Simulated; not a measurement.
# ZrTa: one candidate of a structure search

Aim: relax a trial structure of ZrTa and see where it ends.

Program: an electronic-structure code. Level of theory: DFT PBE, scalar-relativistic, plane waves, PAW. These are calculated values, not measurements.

**1. The starting structure**

Symmetry: P4/mmm, No. 123, tetragonal system. Conventional cell: a = 2.916 Å, b = 2.916 Å, c = 3.983 Å, α = 90.00°, β = 90.00°, γ = 90.00°. Zr (site symmetry 4/mmm) has 8 Ta at 2.87 Å and 4 Zr at 2.92 Å as nearest neighbours. Around Ta (site symmetry 4/mmm) lie 8 Zr at 2.87 Å and 4 Ta at 2.92 Å.

Coordinates:

```cif
data_structure
_symmetry_space_group_name_H-M 'P 1'
_symmetry_Int_Tables_number 1
_cell_length_a 2.9161
_cell_length_b 2.9161
_cell_length_c 3.9831
_cell_angle_alpha 90.000
_cell_angle_beta 90.000
_cell_angle_gamma 90.000
_cell_volume 33.87
loop_
_atom_site_label
_atom_site_type_symbol
_atom_site_fract_x
_atom_site_fract_y
_atom_site_fract_z
_atom_site_occupancy
Zr1 Zr 0.50000 0.50000 0.50000 1
Ta1 Ta 0.00000 0.00000 0.00000 1
```

A structure generator made this guess: species swapped into a database cell of FePt (P4/mmm, No. 123), with Ta on the Fe sites and Zr on the Pt sites. Its size is a rough estimate.

**2. The guess as it stands, on a coarse mesh**

Contents of input.yaml:

```yaml
crystal:
  lattice:
    - [2.91610361, 0.0, 0.0]
    - [0.0, 2.91610361, 0.0]
    - [0.0, 0.0, 3.98307525]
  atoms:
    - { symbol: Zr, position: [0.5, 0.5, 0.5] }
    - { symbol: Ta, position: [0.0, 0.0, 0.0] }
basis:
  ecutwfc: 420
kpoints:
  mp_grid: { grid: [6, 6, 4] }
hamiltonian:
  xc: pbe
scf:
  occupations: { method: gaussian, width: 0.1 }
  lower_state_search: "off"
output:
  forces: true
  stress: true
  eigenvalues: true
```

Run with:

```
> dft run input.yaml --threads 1 --pin off --max-ram 2560MiB --backend cpu --events-out ev --progress --plain --runs-dir out
```

Log (excerpt; [...] marks lines left out):

```text
Warning: RAYON_NUM_THREADS=1 ignored (pool sized by the plan → 1); use --threads N
[...]
Pseudopotentials: kind: paw
Pseudopotential: Zr, paw, valence charge 12, recommended cutoff 420 eV (normal), Zr.paw
Pseudopotential: Ta, paw, valence charge 13, recommended cutoff 420 eV (normal), Ta.paw
Functional definition: PBE
[...]
Crystal: 2 atoms, lattice volume = 33.871 Å³
Basis set: ecut = 420 eV, 657 PW (Γ), exchange–correlation on 40×40×54 points (8 copies of the dense FFT grid, shifted against one another)
Bands: 17, of which v1, the nominal top of the filled ones, is band 13 counted from 1 (12 counted from 0)
Symmetry: 16 space group operations
Space group: P4/mmm (ITA 123), of the structure as read, at distance tolerance 3.2e-5 Å
k-points: 30 of 144
[...]
SCF iter   1: F=—  HF=-14114.806474 eV  |F-HF|=—  |Δ(HF+E_count)|=         —  Δρ=4.18e-3  dr2=4.74e-3  ethr=1.77e-3  ⟨swp⟩=5.0  Hψ=2269  notcnv=0
[...]
SCF iter   6: F=-14114.807145 eV  HF=-14114.807145 eV  |F-HF|=1.53e-9  |Δ(HF+E_count)|=   3.66e-8  Δρ=5.61e-6  dr2=4.82e-9  ethr=4.00e-10  ⟨swp⟩=5.8  Hψ=1966  notcnv=0
[...]
SCF converged after 6 iterations
Free energy (F): -14114.807145 eV
[...]
E sigma→0 (E₀):  -14114.796372 eV
Entropy (-TS):   -0.021546 eV (-10.773 meV/atom)
Fermi energy:    20.089090 eV
[...]
--- Forces (eV/Å), atoms counted from 1 ---
  atom   1  Zr     0.00000000    -0.00000000    -0.00000000
  atom   2  Ta    -0.00000000     0.00000000     0.00000000
[...]
--- Stress (GPa, compression-positive) ---
       37.876948       0.000000       0.000000
        0.000000      37.876948      -0.000000
        0.000000      -0.000000      39.470451
  P = ⅓ Tr σ = 38.4081 GPa (384.081 kbar)
--- Band table (eV; the first three rows and the last of 30) ---
  k-point 0: bands = ["-47.1522", "-27.8170", "-13.9194", "-13.4409", "-13.4409", "-5.8883", "-5.3682", "-5.3682", "12.7812", "15.4325", "16.2775", "20.6172", "20.6172", "21.1413", "23.8734", "24.6863", "25.0627"]
[...]
```

It took 1.1 s on 1 thread of Arm Neoverse V2, shared host; peak memory 0.29 GiB.

Read-out: pressure 38.4 GPa, largest force 0.00 eV/Å, gap on this mesh none (metal). A guess like this is first relaxed loosely on the coarse mesh.

**3. Coarse relaxation**

Edit input.yaml of step 2 so:

```diff
@@ -21 +21,6 @@
   eigenvalues: true
+relax:
+  adjacent_minimum: "off"
+  f_tol: 0.04
+  max_steps: 70
+  cell: { stress_tol: 0.4 }
```

Run with:

```
> dft run input.yaml --threads 1 --pin off --max-ram 2560MiB --backend cpu --events-out ev --progress --plain --runs-dir out
```

Log:

```text
Warning: RAYON_NUM_THREADS=1 ignored (pool sized by the plan → 1); use --threads N
Engine: dft, aarch64-unknown-linux-gnu
[... 4 set-up lines as earlier in the session ...]
  parameter kappa = 0.804
  parameter beta = 0.06672455060314922
  exchange = pbe_x(kappa = kappa, mu = beta*pi^2/3)
  correlation = pbe_c(beta = beta)
Crystal: 2 atoms, lattice volume = 33.871 Å³
Basis set: ecut = 420 eV, 657 PW (Γ), exchange–correlation on 40×40×54 points (8 copies of the dense FFT grid, shifted against one another)
Bands: 17, of which v1, the nominal top of the filled ones, is band 13 counted from 1 (12 counted from 0)
[... 2 set-up lines as earlier in the session ...]
k-points: 30 of 144
Non-local potential: Zr, projectors of the file, l = 0: 3, l = 1: 2, l = 2: 2, l = 3: 2
Non-local potential: Ta, projectors of the file, l = 0: 3, l = 1: 2, l = 2: 2, l = 3: 1
PAW form: soft (Blöchl's): semilocal exchange-correlation on the pseudo side does not see the compensation charge
PAW one-centre angular grid: Zr, 590 points (default); XC on 64 Gauss nodes
PAW one-centre angular grid: Ta, 590 points (default); XC on 64 Gauss nodes
Initial density: superposition of atomic densities (neutral atoms: chi_scale 0, normalization atom), corrected by the library's trained network
Initial wavefunctions: pseudopotential atomic-orbital guess
Functional: x = pbe(κ = 0.804, μ = 0.2195149727645171), c = pbe(β = 0.06672455060314922)
SCF iter   1: F=—  HF=-14114.806474 eV  |F-HF|=—  |Δ(HF+E_count)|=         —  Δρ=4.18e-3  dr2=4.74e-3  ethr=1.77e-3  ⟨swp⟩=5.0  Hψ=2269  notcnv=0
preconditioner: auto → none  [metal: Δε(μ)=0.030 eV  Ē_g=4.838 eV  σ=0.100 eV  W_gap=0.17  n_scr=6 (ndim 8)  ℏωp=19.1 eV  f_vac=0.000  D(μ)=4.27/eV (n_scr^D=58)  sad-step TF]
SCF iter   2: F=—  HF=-14114.807412 eV  |F-HF|=—  |Δ(HF+E_count)|=   9.38e-4  Δρ=2.51e-3  dr2=1.94e-3  ethr=1.89e-5  ⟨swp⟩=1.5  Hψ=794  notcnv=0
SCF iter   3: F=—  HF=-14114.807136 eV  |F-HF|=—  |Δ(HF+E_count)|=   2.75e-4  Δρ=3.34e-4  dr2=3.31e-5  ethr=7.76e-6  ⟨swp⟩=2.1  Hψ=666  notcnv=0
SCF iter   4: F=—  HF=-14114.807146 eV  |F-HF|=—  |Δ(HF+E_count)|=   9.09e-6  Δρ=8.59e-5  dr2=1.84e-6  ethr=1.32e-7  ⟨swp⟩=2.6  Hψ=838  notcnv=0
SCF iter   5: F=—  HF=-14114.807145 eV  |F-HF|=—  |Δ(HF+E_count)|=   5.95e-7  Δρ=2.13e-5  dr2=1.27e-7  ethr=7.35e-9  ⟨swp⟩=2.3  Hψ=714  notcnv=0
SCF iter   6: F=-14114.807145 eV  HF=-14114.807145 eV  |F-HF|=1.51e-9  |Δ(HF+E_count)|=   3.67e-8  Δρ=5.61e-6  dr2=4.81e-9  ethr=4.00e-10  ⟨swp⟩=5.8  Hψ=1962  notcnv=0
SCF 1 converged in 6 iterations: F = -14114.807145 eV  dr2 = 4.81e-9
relax step   1: F+E_penalty+E_count = -14114.80714487 eV  Δ(F+E_penalty+E_count) = +0.000e0 eV  max|allowed force component| = 4.575e-29 eV/Å  Δτ_max = 0.0000 Å  P = +38.408 GPa  Ω = 33.871 Å³  (6 SCF iters, dr2 threshold 1.00e-7 eV, accepted)
Crystal: 2 atoms, lattice volume = 38.926 Å³
Basis set: ecut = 420 eV, 757 PW (Γ), exchange–correlation on 40×40×54 points (8 copies of the dense FFT grid, shifted against one another)
Initial density: handed on by an earlier stage of this run
Initial wavefunctions: those handed on with the density
iter 1 solved again at ethr=4.42e-5 eV; its pass at ethr=3.10e-3 eV (dr2=1.11e-2 eV) is discarded
SCF iter   1: F=—  HF=-14115.531063 eV  |F-HF|=—  |Δ(HF+E_count)|=         —  Δρ=4.62e-3  dr2=1.16e-2  ethr=4.42e-5  ⟨swp⟩=1.8  Hψ=3291  notcnv=0
preconditioner: auto → none  [metal: Δε(μ)=0.061 eV  Ē_g=4.284 eV  σ=0.100 eV  W_gap=0.32  n_scr=6 (ndim 8)  ℏωp=17.9 eV  f_vac=0.000  D(μ)=2.09/eV (n_scr^D=20)]
SCF iter   2: F=—  HF=-14115.530683 eV  |F-HF|=—  |Δ(HF+E_count)|=   3.79e-4  Δρ=1.96e-3  dr2=1.23e-3  ethr=4.42e-5  ⟨swp⟩=1.4  Hψ=529  notcnv=0
SCF iter   3: F=—  HF=-14115.530934 eV  |F-HF|=—  |Δ(HF+E_count)|=   2.51e-4  Δρ=4.43e-4  dr2=1.19e-4  ethr=4.91e-6  ⟨swp⟩=1.9  Hψ=586  notcnv=0
SCF iter   4: F=—  HF=-14115.530891 eV  |F-HF|=—  |Δ(HF+E_count)|=   4.28e-5  Δρ=9.36e-5  dr2=1.74e-6  ethr=4.76e-7  ⟨swp⟩=1.9  Hψ=605  notcnv=0
iter 5 did not close the SCF: its close was put off for the readings that it lacked (scf_convergence_deferred on its scf_iter line)
SCF iter   5: F=-14115.530892 eV  HF=-14115.530892 eV  |F-HF|=8.66e-9  |Δ(HF+E_count)|=   1.08e-6  Δρ=1.19e-5  dr2=3.70e-8  ethr=6.95e-9  ⟨swp⟩=2.3  Hψ=803  notcnv=0
SCF iter   6: F=-14115.530892 eV  HF=-14115.530892 eV  |F-HF|=4.97e-10  |Δ(HF+E_count)|=   2.13e-9  Δρ=1.40e-6  dr2=9.48e-10  ethr=1.48e-10  ⟨swp⟩=2.2  Hψ=1658  notcnv=0
SCF 2 converged in 6 iterations: F = -14115.530892 eV  dr2 = 9.48e-10
relax step   2: F+E_penalty+E_count = -14115.53089238 eV  Δ(F+E_penalty+E_count) = -7.237e-1 eV  max|allowed force component| = 2.317e-30 eV/Å  Δτ_max = 0.0000 Å  P = +9.861 GPa  Ω = 38.926 Å³  energy of the carried Pulay correction = -1.687e-3 eV  (6 SCF iters, dr2 threshold 2.00e-7 eV, accepted)
Crystal: 2 atoms, lattice volume = 41.047 Å³
Basis set: ecut = 420 eV, 815 PW (Γ), exchange–correlation on 40×40×54 points (8 copies of the dense FFT grid, shifted against one another)
iter 1 solved again at ethr=8.69e-6 eV; its pass at ethr=3.10e-3 eV (dr2=2.17e-3 eV) is discarded
SCF iter   1: F=—  HF=-14115.607960 eV  |F-HF|=—  |Δ(HF+E_count)|=         —  Δρ=1.76e-3  dr2=2.18e-3  ethr=8.69e-6  ⟨swp⟩=1.3  Hψ=3398  notcnv=0
preconditioner: auto → Kerker (q_TF=auto, 2.512 Å⁻¹)  [metal: Δε(μ)=0.067 eV  Ē_g=4.079 eV  σ=0.100 eV  W_gap=0.36  n_scr=14 (ndim 8)  ℏωp=17.4 eV  f_vac=0.000  D(μ)=2.20/eV (n_scr^D=20)]
SCF iter   2: F=—  HF=-14115.607804 eV  |F-HF|=—  |Δ(HF+E_count)|=   1.56e-4  Δρ=8.39e-4  dr2=1.64e-4  ethr=8.69e-6  ⟨swp⟩=1.7  Hψ=555  notcnv=0
SCF iter   3: F=—  HF=-14115.607792 eV  |F-HF|=—  |Δ(HF+E_count)|=   1.17e-5  Δρ=3.40e-4  dr2=3.16e-5  ethr=6.56e-7  ⟨swp⟩=1.0  Hψ=510  notcnv=0
SCF iter   4: F=—  HF=-14115.607796 eV  |F-HF|=—  |Δ(HF+E_count)|=   3.36e-6  Δρ=4.89e-5  dr2=8.92e-7  ethr=1.26e-7  ⟨swp⟩=2.0  Hψ=602  notcnv=0
SCF iter   5: F=-14115.607796 eV  HF=-14115.607796 eV  |F-HF|=1.40e-8  |Δ(HF+E_count)|=   2.31e-8  Δρ=8.26e-6  dr2=2.93e-8  ethr=8.00e-10  ⟨swp⟩=4.8  Hψ=2027  notcnv=0
SCF 3 converged in 5 iterations: F = -14115.607796 eV  dr2 = 2.93e-8
relax step   3: F+E_penalty+E_count = -14115.60779552 eV  Δ(F+E_penalty+E_count) = -7.690e-2 eV  max|allowed force component| = 1.578e-30 eV/Å  Δτ_max = 0.0000 Å  P = +1.575 GPa  Ω = 41.047 Å³  energy of the carried Pulay correction = -2.324e-3 eV  (5 SCF iters, dr2 threshold 2.00e-7 eV, accepted)
[... from here on, the SCF cycles and remarks between the steps are left out ...]
relax step   4: F+E_penalty+E_count = -14115.61182653 eV  Δ(F+E_penalty+E_count) = -4.031e-3 eV  max|allowed force component| = 1.584e-30 eV/Å  Δτ_max = 0.0000 Å  P = -0.008 GPa  Ω = 41.504 Å³  energy of the carried Pulay correction = -2.455e-3 eV  (4 SCF iters, dr2 threshold 2.00e-7 eV, accepted)
relax step   5: F+E_penalty+E_count = -14115.61434987 eV  Δ(F+E_penalty+E_count) = -2.523e-3 eV  max|allowed force component| = 4.635e-30 eV/Å  Δτ_max = 0.0000 Å  P = -0.551 GPa  Ω = 41.655 Å³  energy of the carried Pulay correction = -2.495e-3 eV  (6 SCF iters, dr2 threshold 2.00e-7 eV, accepted)
relax step   6: F+E_penalty+E_count = -14115.61930484 eV  Δ(F+E_penalty+E_count) = -4.955e-3 eV  max|allowed force component| = 6.212e-30 eV/Å  Δτ_max = 0.0000 Å  P = -0.824 GPa  Ω = 41.713 Å³  energy of the carried Pulay correction = -2.507e-3 eV  (6 SCF iters, dr2 threshold 2.00e-7 eV, accepted)
relax step   7: F+E_penalty+E_count = -14115.63977911 eV  Δ(F+E_penalty+E_count) = -2.047e-2 eV  max|allowed force component| = 3.944e-30 eV/Å  Δτ_max = 0.0000 Å  P = -1.163 GPa  Ω = 41.621 Å³  energy of the carried Pulay correction = -2.469e-3 eV  (6 SCF iters, dr2 threshold 2.00e-7 eV, accepted)
relax step   8: F+E_penalty+E_count = -14115.64707475 eV  Δ(F+E_penalty+E_count) = -7.296e-3 eV  max|allowed force component| = 2.958e-31 eV/Å  Δτ_max = 0.0000 Å  P = -1.387 GPa  Ω = 41.592 Å³  energy of the carried Pulay correction = -2.454e-3 eV  (6 SCF iters, dr2 threshold 2.00e-7 eV, accepted)
relax step   9: F+E_penalty+E_count = -14115.65997918 eV  Δ(F+E_penalty+E_count) = -1.290e-2 eV  max|allowed force component| = 1.578e-30 eV/Å  Δτ_max = 0.0000 Å  P = +0.068 GPa  Ω = 41.008 Å³  energy of the carried Pulay correction = -2.273e-3 eV  (6 SCF iters, dr2 threshold 2.00e-7 eV, accepted)
relax step  10: F+E_penalty+E_count = -14115.67932804 eV  Δ(F+E_penalty+E_count) = -1.935e-2 eV  max|allowed force component| = 9.713e-30 eV/Å  Δτ_max = 0.0000 Å  P = +0.450 GPa  Ω = 40.669 Å³  energy of the carried Pulay correction = -2.157e-3 eV  (6 SCF iters, dr2 threshold 2.00e-7 eV, accepted)
relax step  11: F+E_penalty+E_count = -14115.67945098 eV  Δ(F+E_penalty+E_count) = -1.229e-4 eV  max|allowed force component| = 2.391e-30 eV/Å  Δτ_max = 0.0000 Å  P = +0.086 GPa  Ω = 40.763 Å³  energy of the carried Pulay correction = -2.184e-3 eV  (6 SCF iters, dr2 threshold 2.00e-7 eV, accepted)
relax step  12: F+E_penalty+E_count = -14115.68980991 eV  Δ(F+E_penalty+E_count) = -1.036e-2 eV  max|allowed force component| = 4.733e-30 eV/Å  Δτ_max = 0.0000 Å  P = +0.341 GPa  Ω = 40.763 Å³  stress off target by 6.30e-1 GPa  SCF on the basis re-selected at this cell (its energy is not comparable with the rows above)  (6 SCF iters)
relax step  13: F+E_penalty+E_count = -14115.69000650 eV  Δ(F+E_penalty+E_count) = -1.966e-4 eV  max|allowed force component| = 6.508e-30 eV/Å  Δτ_max = 0.0000 Å  P = +0.012 GPa  Ω = 40.855 Å³  energy of the carried Pulay correction = -1.936e-5 eV  (6 SCF iters, dr2 threshold 2.00e-7 eV, accepted)
iter 1 solved again at ethr=4.11e-8 eV; its pass at ethr=3.10e-3 eV (dr2=1.03e-5 eV) is discarded
SCF iter   1: F=—  HF=-14115.690003 eV  |F-HF|=—  |Δ(HF+E_count)|=         —  Δρ=6.41e-5  dr2=3.64e-8  ethr=4.11e-8  ⟨swp⟩=3.1  Hψ=3702  notcnv=0
preconditioner: auto → none  [metal: Δε(μ)=0.043 eV  Ē_g=4.202 eV  σ=0.100 eV  W_gap=0.24  n_scr=6 (ndim 8)  ℏωp=17.4 eV  f_vac=0.000  D(μ)=3.80/eV (n_scr^D=46)]
SCF iter   2: F=—  HF=-14115.690031 eV  |F-HF|=—  |Δ(HF+E_count)|=   2.80e-5  Δρ=3.21e-5  dr2=9.51e-9  ethr=1.46e-10  ⟨swp⟩=2.2  Hψ=778  notcnv=0
SCF iter   3: F=—  HF=-14115.690032 eV  |F-HF|=—  |Δ(HF+E_count)|=   1.00e-6  Δρ=2.40e-6  dr2=4.40e-9  ethr=3.81e-11  ⟨swp⟩=1.9  Hψ=632  notcnv=0
iter 4 did not close the SCF: its close was put off for the readings that it lacked (scf_convergence_deferred on its scf_iter line)
SCF iter   4: F=-14115.690032 eV  HF=-14115.690032 eV  |F-HF|=6.91e-11  |Δ(HF+E_count)|=   2.27e-9  Δρ=3.26e-7  dr2=1.08e-10  ethr=1.76e-11  ⟨swp⟩=1.0  Hψ=511  notcnv=0
iter 5 did not close the SCF: its close was put off for the readings that it lacked (scf_convergence_deferred on its scf_iter line)
SCF iter   5: F=-14115.690032 eV  HF=-14115.690032 eV  |F-HF|=9.09e-12  |Δ(HF+E_count)|=  3.64e-12  Δρ=5.33e-8  dr2=6.08e-13  ethr=1.00e-12  ⟨swp⟩=1.0  Hψ=510  notcnv=0
SCF iter   6: F=-14115.690032 eV  HF=-14115.690032 eV  |F-HF|=1.82e-12  |Δ(HF+E_count)|=  1.09e-11  Δρ=9.74e-9  dr2=4.17e-14  ethr=1.00e-12  ⟨swp⟩=1.7  Hψ=1180  notcnv=0
SCF 14 converged in 6 iterations: F = -14115.690032 eV  dr2 = 4.17e-14
relax step  14: F+E_penalty+E_count = -14115.69003189 eV  Δ(F+E_penalty+E_count) = -2.539e-5 eV  max|allowed force component| = 6.311e-30 eV/Å  Δτ_max = 0.0000 Å  P = +0.012 GPa  Ω = 40.855 Å³  stress off target by 4.79e-2 GPa  SCF on the basis re-selected at this cell (its energy is not comparable with the rows above)  (6 SCF iters)
basis re-selected at this cell: Δ(F+E_penalty+E_count) = -2.539e-5 eV, ΔP = +0.000 GPa vs the last step (what re-selecting the basis moved, of the pressure what is left beyond the Pulay correction that the steps carried, after the strain that the cell walked since its last selection, with what the two solves' SCF thresholds leave and, on support functions, any second-order correction that the steps lacked; it is no measure of the basis error at this ecutwfc). This SCF's stress stands 4.79e-2 GPa from its target on what of the cell is left free (relax.cell.stress_tol is 4.00e-1 GPa) and its largest allowed force component is 6.31e-30 eV/Å (relax.f_tol is 4.00e-2 eV/Å): within both
SCF converged after 6 iterations
Free energy (F): -14115.690032 eV
Harris-Foulkes:  -14115.690032 eV  (|F-HF|=1.82e-12)
Internal energy: -14115.671039 eV  (E = F + TS)
E sigma→0 (E₀):  -14115.680535 eV
Entropy (-TS):   -0.018993 eV (-9.496 meV/atom)
Fermi energy:    16.107339 eV
--- Per-component energies (eV) ---
  E_band       = -206.139389
  E_kinetic    = 699.014219
  E_local      = -1194.943404  (includes V_loc(G=0)·N_el)
  E_nonlocal   = 95.119561
  E_hartree    = 391.233852
  E_xc         = -379.894015
  E_vxc        = -394.724815  (∫ρ·V_xc dr)
  E_paw        = -11350.482043  (= ΣΔE_a)
  E_vpaw       = -193.072827  (= ΣTr[D̂ρ^β])
  E_aug_tail   = 0.000172  (compensation charges beyond the density's cutoff)
  E_ewald      = -2375.719380
  E_smearing   = -0.018993  (= −TS)
  E_closure    = -0.000000  (closes the sum)
  Σ components = -14115.690032   (vs F -14115.690032, Δ=0.00e0)
--- Forces (eV/Å), atoms counted from 1 ---
  atom   1  Zr     0.00000000    -0.00000000     0.00000000
  atom   2  Ta     0.00000000     0.00000000     0.00000000
  max |Σ_I F_I| component: 1.26e-29 eV/Å
--- Stress (GPa, compression-positive) ---
       -0.006182       0.000000       0.000000
        0.000000      -0.006182       0.000000
        0.000000       0.000000       0.047901
  P = ⅓ Tr σ = 0.0118 GPa (0.118 kbar)
--- Band table (eV; the first three rows and the last of 30) ---
  k-point 0: bands = ["-51.3618", "-32.1489", "-17.8855", "-17.5133", "-17.5133", "-10.1495", "-9.5849", "-9.5849", "9.3615", "12.6005", "13.6440", "15.7070", "17.5588", "17.8727", "18.0038", "18.0038", "21.1593"]
  k-point 1: bands = ["-51.3618", "-32.1494", "-17.8774", "-17.5130", "-17.5130", "-10.1748", "-9.5862", "-9.5862", "9.8922", "12.6237", "13.8598", "15.3590", "16.5250", "17.2104", "18.4097", "18.4097", "21.2487"]
  k-point 2: bands = ["-51.3618", "-32.1499", "-17.8693", "-17.5127", "-17.5127", "-10.2001", "-9.5875", "-9.5875", "10.7305", "12.3031", "14.2514", "14.8424", "15.9341", "16.3553", "19.2883", "19.2883", "19.9950"]
  k-point 29: bands = ["-51.2720", "-31.8385", "-18.1558", "-18.1558", "-17.7076", "-10.6808", "-10.6808", "-9.8635", "13.2952", "13.4790", "15.5136", "15.5136", "15.7610", "15.7610", "17.6023", "18.8491", "23.4289"]
--- Relaxed structure (12 steps of the walk, 12 accepted, 2 SCFs on fresh bases) ---
  F+E_penalty+E_count = -14115.69003189 eV   max|allowed force component| = 6.311e-30 eV/Å   (the final SCF, on the basis selected at the relaxed cell)
  cell:  # Å, volume = 40.8552 Å³
    - [2.884495600340451, 2.161082352003843e-32, -6.50928419278266e-33]
    - [1.154313063520125e-32, 2.884495600340451, 2.5603184491611795e-33]
    - [-9.78005909736442e-33, 3.497112040875762e-33, 4.910300042445029]
  atoms:
    - { symbol: Zr, position: [0.5000000000000001, 0.5000000000000001, 0.5] }
    - { symbol: Ta, position: [-4.071332301443114e-34, -5.936257262557208e-34, -8.336614886205823e-35] }
```

Wall time 16 s (1 thread of Arm Neoverse V2, shared host); peak memory 0.31 GiB.

The steps of the relaxation:

| step | energy from step 1 (eV/cell) | largest force component (eV/Å) | pressure (GPa) | volume (Å³) |
| --- | --- | --- | --- | --- |
| 1 | 0.0000 | 0.0000 | 38.41 | 33.87 |
| 2 | -0.7237 | 0.0000 | 9.86 | 38.93 |
| 3 | -0.8007 | 0.0000 | 1.58 | 41.05 |
| 4 | -0.8047 | 0.0000 | -0.01 | 41.50 |
| 5 | -0.8072 | 0.0000 | -0.55 | 41.65 |
| 6 | -0.8122 | 0.0000 | -0.82 | 41.71 |
| 7 | -0.8326 | 0.0000 | -1.16 | 41.62 |
| 8 | -0.8399 | 0.0000 | -1.39 | 41.59 |
| 9 | -0.8528 | 0.0000 | 0.07 | 41.01 |
| 10 | -0.8722 | 0.0000 | 0.45 | 40.67 |
| 11 | -0.8723 | 0.0000 | 0.09 | 40.76 |
| 12 | -0.8827 | 0.0000 | 0.34 | 40.76 |
| 13 | -0.8829 | 0.0000 | 0.01 | 40.86 |
| 14 | -0.8829 | 0.0000 | 0.01 | 40.86 |

Step 1 is the start. Steps 12, 14 each repeat the geometry before them on a plane-wave basis chosen anew, so the energy can jump there without any move.

|  | before | after | change |
| --- | --- | --- | --- |
| a (Å) | 2.916 | 2.884 | -1.1 % |
| b (Å) | 2.916 | 2.884 | -1.1 % |
| c (Å) | 3.983 | 4.910 | +23.3 % |
| volume (Å³/atom) | 16.94 | 20.43 | +20.6 % |
| shortest distance (Å) | 2.867 | 2.884 | +0.6 % |
| space group (0.01 Å) | P4/mmm | P4/mmm | same |

Forces and stress were held to the start's 16 operations: a distortion of lower symmetry was not tested.

(Continued in part 2 of 2.)
